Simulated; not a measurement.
# La2SiF2: a trial structure relaxed

Where does this trial cell of La2SiF2 go when cell and atoms are let free?

Method: DFT PBE, scalar-relativistic, plane waves, PAW.

## (1) Starting point

The structure is hexagonal, space group P6/mmm (No. 191). The conventional cell has a = 4.990 Å, b = 4.990 Å, c = 5.072 Å, α = 90.00°, β = 90.00°, γ = 120.00°. Around La (site symmetry -6m2) lie 3 La at 2.88 Å and 3 Si at 2.88 Å. Si (site symmetry 6/mmm) has 2 F at 1.84 Å as nearest neighbours. Around F (site symmetry 6mm) lie 1 F at 1.40 Å.

As a file:

```
CELL_PARAMETERS angstrom
4.98968 0.00000 0.00000
-2.49484 4.32119 0.00000
0.00000 0.00000 5.07198
ATOMIC_POSITIONS crystal
La 0.33333 0.66667 0.00000
La 0.66667 0.33333 0.00000
Si 0.00000 0.00000 0.00000
F 0.00000 0.00000 0.63785
F 0.00000 0.00000 0.36215
```

The cell is invented: random cell by space group and Wyckoff sites (P6/mmm, No. 191). Lengths come from tabulated atomic sizes and are only a guess.

## (2) Probe: one point on a coarse mesh

input.yaml reads:

```yaml
crystal:
  lattice:
    - [4.98968171, 0.0, 0.0]
    - [-2.49484086, 4.32119112, 0.0]
    - [0.0, 0.0, 5.07198464]
  atoms:
    - { symbol: La, position: [0.33333333, 0.66666667, 0.0] }
    - { symbol: La, position: [0.66666667, 0.33333333, 0.0] }
    - { symbol: Si, position: [0.0, 0.0, 0.0] }
    - { symbol: F, position: [0.0, 0.0, 0.63785041] }
    - { symbol: F, position: [0.0, 0.0, 0.36214959] }
basis:
  ecutwfc: 420
kpoints:
  mp_grid: { grid: [6, 6, 4] }
hamiltonian:
  xc: pbe
scf:
  occupations: { method: gaussian, width: 0.1 }
  lower_state_search: "off"
output:
  forces: true
  stress: true
  eigenvalues: true
```

Launch:

```sh
> dft run input.yaml --threads 1 --pin off --max-ram 2560MiB --backend cpu --events-out ev --progress --plain --runs-dir out
```

Log (excerpt; [...] marks lines left out):

```text
Warning: RAYON_NUM_THREADS=1 ignored (pool sized by the plan → 1); use --threads N
[...]
Pseudopotentials: kind: paw
Pseudopotential: La, paw, valence charge 11, recommended cutoff 420 eV (normal), La.paw
Pseudopotential: Si, paw, valence charge 4, recommended cutoff 420 eV (normal), Si.paw
Pseudopotential: F, paw, valence charge 7, recommended cutoff 420 eV (normal), F.paw
Functional definition: PBE
[...]
Crystal: 5 atoms, lattice volume = 109.359 Å³
Basis set: ecut = 420 eV, 2159 PW (Γ), exchange–correlation on 72×72×72 points (8 copies of the dense FFT grid, shifted against one another)
Bands: 25, of which v1, the nominal top of the filled ones, is band 20 counted from 1 (19 counted from 0)
Symmetry: 24 space group operations
[...]
SCF converged after 8 iterations
Free energy (F): -14744.474452 eV
[...]
E sigma→0 (E₀):  -14744.459993 eV
Entropy (-TS):   -0.028919 eV (-5.784 meV/atom)
Fermi energy:    9.675518 eV
[...]
--- Forces (eV/Å), atoms counted from 1 ---
  atom   1  La    -0.00000000     0.00000000    -0.00000000
  atom   2  La     0.00000000    -0.00000000     0.00000000
  atom   3  Si     0.00000000     0.00000000    -0.00000000
  atom   4  F     -0.00000000     0.00000000    18.56829982
  atom   5  F      0.00000000    -0.00000000   -18.56829982
[...]
--- Stress (GPa, compression-positive) ---
       16.116400      -0.000000      -0.000000
       -0.000000      16.116400       0.000000
       -0.000000       0.000000      52.905423
  P = ⅓ Tr σ = 28.3794 GPa (283.794 kbar)
--- Band table (eV; the first three rows and the last of 21) ---
[... band rows left out ...]
[...]
```

Run time: 3.9 s. Hardware: 1 thread of Arm Neoverse V2, shared host; peak memory 0.38 GiB.

The probe gives pressure 28.4 GPa, largest force 18.57 eV/Å, gap on this mesh none (metal). A cheap, loose relaxation comes first.

(Continued in part 2 of 4.)
